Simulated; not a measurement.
This script makes vertical energies of changing the electron count of CH4BFOS, SMILES OCB(F)S with the program, Python API.

Script `ch4bfos.py`:
```python
# -*- coding: utf-8 -*-
"""Vertical ionisation energy and electron affinity of CH4BFOS."""

import logging
import sys

import dft as az

logging.basicConfig(stream=sys.stdout, format="%(levelname)s:%(name)s:%(message)s")
log = logging.getLogger("dft_job")
log.setLevel(logging.INFO)


def energy(molecule, charge=0, unpaired=0):
    calc = (
        molecule.calculation()
        .basis(gaussian="def2-SVPD")  # the orbital basis, by name
        .functional("cam_b3lyp")
    )
    if charge:
        calc = calc.charge(charge)
    if unpaired:
        calc = calc.spin("collinear", total=unpaired)
    return calc.run(threads=1, backend="cpu").report["free_energy_ev"]

GEOMETRY = """
O    -0.64790   -1.30080   -0.97480
C     0.16410   -0.91730    0.06110
B     0.61200    0.59810   -0.10540
F     1.42810    1.02250   -1.28330
S     0.27950    1.84310    1.24610
H    -1.59340   -0.88710   -0.74700
H     1.08740   -1.56960    0.02480
H    -0.29020   -1.04700    1.04040
H    -0.95110    2.21180    0.72090
"""

ch4bfos = az.Crystal.molecule()
for line in GEOMETRY.strip().splitlines():
    symbol, *xyz = line.split()
    ch4bfos = ch4bfos.atom(symbol, [float(v) for v in xyz])

# total-energy differences at one geometry
parent = energy(ch4bfos, 0, 0)
cation = energy(ch4bfos, 1, 1)
log.info(f"E(N)   = {parent:.5f} eV")
log.info(f"E(N-1) = {cation:.5f} eV  (1 unpaired)")
log.info(f"vertical ionisation energy {cation - parent:.3f} eV")
anion = energy(ch4bfos, -1, 1)
log.info(f"E(N+1) = {anion:.5f} eV  (1 unpaired)")
log.info(f"vertical electron affinity {parent - anion:.3f} eV" + ("" if anion < parent else " (unbound in this basis)"))
log.info(f"fundamental gap IP - EA = {cation + anion - 2 * parent:.3f} eV")
```

What does it cost to change the electron count at this fixed geometry?

At this unrelaxed geometry removing an electron costs 9.94 eV and adding one releases 0.33 eV.

The run itself:

Output of `python ch4bfos.py`:
```text
INFO:dft_job:E(N)   = -17368.71773 eV
INFO:dft_job:E(N-1) = -17358.77304 eV  (1 unpaired)
INFO:dft_job:vertical ionisation energy 9.945 eV
INFO:dft_job:E(N+1) = -17369.04354 eV  (1 unpaired)
INFO:dft_job:vertical electron affinity 0.326 eV
INFO:dft_job:fundamental gap IP - EA = 9.619 eV
```

Caveats:
- The settings weren't tested for convergence.
- The geometry is a force-field or estimated start, not a minimum of this method, and the basis set is short of its limit. All parts are taken at fixed geometry, without zero-point energy. At an unrelaxed start these energies can be a whole eV from those at the minimum, and a small affinity can change sign.
- The whole script took 33 s on 1 thread of Arm Neoverse V2, on a shared host, peak memory 0.57 GiB.
